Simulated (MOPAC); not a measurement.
**PM6-ORG run of C2H3FSe (SMILES C=C(F)[SeH])**

What is the vertical ionisation energy of C2H3FSe at PM6-ORG? 

Program for the calculation: MOPAC 23.2.5.

9 further runs of the same task are left out: 9 set aside as unsound or not needed.

## 1. The system as given

C2H3FSe has 7 atoms, charge 0, and is taken as a singlet. SMILES: `C=C(F)[SeH]`. The shape was relaxed beforehand at PM6-ORG. This is one conformer, not always the lowest.

Bond lengths: C1–C2 1.330 Å, C2–F3 1.353 Å, C2–Se4 1.906 Å, C1–H5 1.088 Å, C1–H6 1.084 Å, Se4–H7 1.437 Å. Angles: C1–C2–F3 115.2°, C1–C2–Se4 131.8°, F3–C2–Se4 113.1°, C2–C1–H5 120.4°, C2–C1–H6 126.3°, C2–Se4–H7 97.7°, H5–C1–H6 113.4°.

## 2. Vibrational wavenumbers at PM6-ORG

run.mop

```
PM6-ORG FORCE THERMO AUX(PRECISION=6) THREADS=1
frequencies of C2H3FSe

C 0.230495 1 0.060623 1 1.183969 1
C -0.142333 1 0.161221 1 -0.088958 1
F -1.444915 1 0.468722 1 -0.284256 1
Se 0.827554 1 -0.049481 1 -1.716721 1
H -0.490444 1 0.221498 1 1.982637 1
H 1.225171 1 -0.176379 1 1.544171 1
H -0.256875 1 0.214027 1 -2.622502 1
```

Command:

```sh
mopac run.mop
```

run.out:

```text
MOPAC v23.2.5
PM6-ORG CALCULATION RESULTS
[...]
           Empirical Formula: C2 H3 F Se  =     7 atoms
      MOLECULAR POINT GROUP   :   Cs
[...]
 DIPOLE           X         Y         Z       TOTAL
 POINT-CHG.    -0.150    -2.401    -0.000     2.406
 HYBRID         0.477     2.169    -0.000     2.221
 SUM            0.327    -0.232    -0.000     0.401
          GRADIENT NORM =   0.01088
[...]
          ZERO POINT ENERGY      25.565 KCAL/MOL
[...]
 FREQUENCY           107.86         Se4 -- H 7         +42.0% (105.5%)      0.0%
[...]
 FREQUENCY           246.06         C 2 -- Se4         +22.2% (248.5%)      4.1%
[...]
 FREQUENCY          2236.85         Se4 -- H 7         +87.1% ( 96.7%)    100.0%
[...]
 FREQUENCY          2264.12         C 1 -- C 2         +44.8% ( 93.5%)     99.9%
[...]
 FREQUENCY          2851.44         C 1 -- H 5         +56.4% ( 79.5%)     89.5%
[...]
 FREQUENCY          2928.90         C 1 -- H 6         +60.0% ( 78.1%)     99.1%
[...]
   TEMP. (K)   PARTITION FUNCTION   H.O.F.    ENTHALPY  HEAT CAPACITY ENTROPY
                                   KCAL/MOL   CAL/MOLE    CAL/K/MOL  CAL/K/MOL
 298.00  VIB.     0.5962D+01                  1490.5305    10.5410     8.5496
         ROT.     0.1042D+06                   888.2803     2.9808    25.9405
         INT.     0.6210D+06                  2378.8108    13.5218    34.4901
         TRA.     0.1351D+28                  1480.4672     4.9680    40.3810
         TOT.                      -28.885    3859.2779    18.4898    74.8712
 200.00  VIB.     0.2668D+01                   623.1308     7.0667     5.0661
         ROT.     0.5727D+05                   596.1613     2.9808    24.7518
[...]
           FORCE CONSTANT IN CARTESIAN COORDINATES (Millidynes/A)
    ATOM   CHEMICAL       X               Y               Z
   NUMBER   SYMBOL  FORCE CONSTANT  FORCE CONSTANT  FORCE CONSTANT
      1       C       21.742056        7.646955        1.915277
      2       C       20.783024        7.200513        1.370739
      3       F        2.121393        6.216542        0.274526
      4      Se        3.306133        3.107140        0.094779
      5       H        1.775591        3.334063        0.340811
      6       H        2.190049        2.988143        0.342036
      7       H        2.223271        1.147505        0.008336
[...]
 * JOB ENDED NORMALLY *
[...]
```

Run time: 0.1 s. Hardware: 1 thread of Arm Neoverse V1, shared host.

## 3. The doublet cation: a single-point energy at PM6-ORG

run.mop

```
PM6-ORG 1SCF CHARGE=1 DISP THREADS=1 AUX(PRECISION=6)
PM6-ORG energy

C      0.230495 1     0.060623 1     1.183969 1
C     -0.142333 1     0.161221 1    -0.088958 1
F     -1.444915 1     0.468722 1    -0.284256 1
Se     0.827554 1    -0.049481 1    -1.716721 1
H     -0.490444 1     0.221498 1     1.982637 1
H      1.225171 1    -0.176379 1     1.544171 1
H     -0.256875 1     0.214027 1    -2.622502 1
```

Command:

```sh
mopac run.mop
```

run.out (excerpt; [...] marks lines left out):

```text
MOPAC v23.2.5
PM6-ORG CALCULATION RESULTS
[...]
           Empirical Formula: C2 H3 F Se  =     7 atoms
      MOLECULAR POINT GROUP   :   Cs
[...]
     SCF FIELD WAS ACHIEVED
[...]
                              SUM =        154.04664 KCAL/MOL = FINAL HEAT OF FORMATION
          TOTAL ENERGY            =       -902.17089 EV
          ELECTRONIC ENERGY       =      -2197.10808 EV
          CORE-CORE REPULSION     =       1294.93718 EV
          COSMO AREA              =        109.24 SQUARE ANGSTROMS
          COSMO VOLUME            =         94.92 CUBIC ANGSTROMS
          IONIZATION POTENTIAL    =         14.358174 EV
          ALPHA SOMO LUMO (EV)    =        -14.358 -5.275
          BETA  SOMO LUMO (EV)    =        -15.287 -7.699
          NO. OF ALPHA ELECTRONS  =         12
          NO. OF BETA  ELECTRONS  =         11
          MOLECULAR WEIGHT        =        125.0041         POINT GROUP:  Cs
[...]
                             CARTESIAN COORDINATES
   1    C        0.230495000     0.060623000     1.183969000
   2    C       -0.142333000     0.161221000    -0.088958000
   3    F       -1.444915000     0.468722000    -0.284256000
   4   Se        0.827554000    -0.049481000    -1.716721000
   5    H       -0.490444000     0.221498000     1.982637000
   6    H        1.225171000    -0.176379000     1.544171000
   7    H       -0.256875000     0.214027000    -2.622502000
           Empirical Formula: C2 H3 F Se  =     7 atoms
      MOLECULAR POINT GROUP   :   Cs
[...]
              NET ATOMIC CHARGES AND DIPOLE CONTRIBUTIONS
  ATOM NO.   TYPE          CHARGE      No. of ELECS.   s-Pop       p-Pop
    1          C           0.015420        3.9846     1.04629     2.93829
    2          C          -0.040345        4.0403     1.06925     2.97109
    3          F          -0.179312        7.1793     1.98003     5.19928
    4         Se           0.919864        5.0801     1.88606     3.19408
    5          H           0.118789        0.8812     0.88121
    6          H           0.103777        0.8962     0.89622
    7          H           0.061805        0.9382     0.93819
 DIPOLE           X         Y         Z       TOTAL
 POINT-CHG.     3.685    -0.852    -1.237     3.979
 HYBRID        -2.208     0.517     0.027     2.268
 SUM            1.477    -0.334    -1.210     1.939
[...]
                    (S**2)  =    0.831134
[...]
 * JOB ENDED NORMALLY *
[...]
```

Wall time 0.04 s (1 thread of Arm Neoverse V1, shared host).

## 4. Results

At PM6-ORG:

```
                                          quantity           value
                 run 2, PM6-ORG: heat of formation  -28.9 kcal/mol
        run 2, PM6-ORG: lowest harmonic wavenumber        108 cm⁻¹
       run 2, PM6-ORG: highest harmonic wavenumber       2929 cm⁻¹
                 run 2, PM6-ORG: zero-point energy    107.0 kJ/mol
                      doublet cation: total energy    -33.15417 Eh
        doublet cation: HOMO energy (over α and β)       -14.36 eV
        doublet cation: LUMO energy (over α and β)        -7.70 eV
                 doublet cation: dispersion energy   -32.44 kJ/mol
                 doublet cation: heat of formation  154.0 kcal/mol
                              doublet cation: ⟨S²⟩           0.831
vertical ionisation energy (to the doublet cation)        7.933 eV
```

What this shows: Removing an electron at fixed nuclei costs 7.93 eV (183 kcal/mol). All 15 modes (run 2, PM6-ORG) are real, so the shape is a minimum at this level.
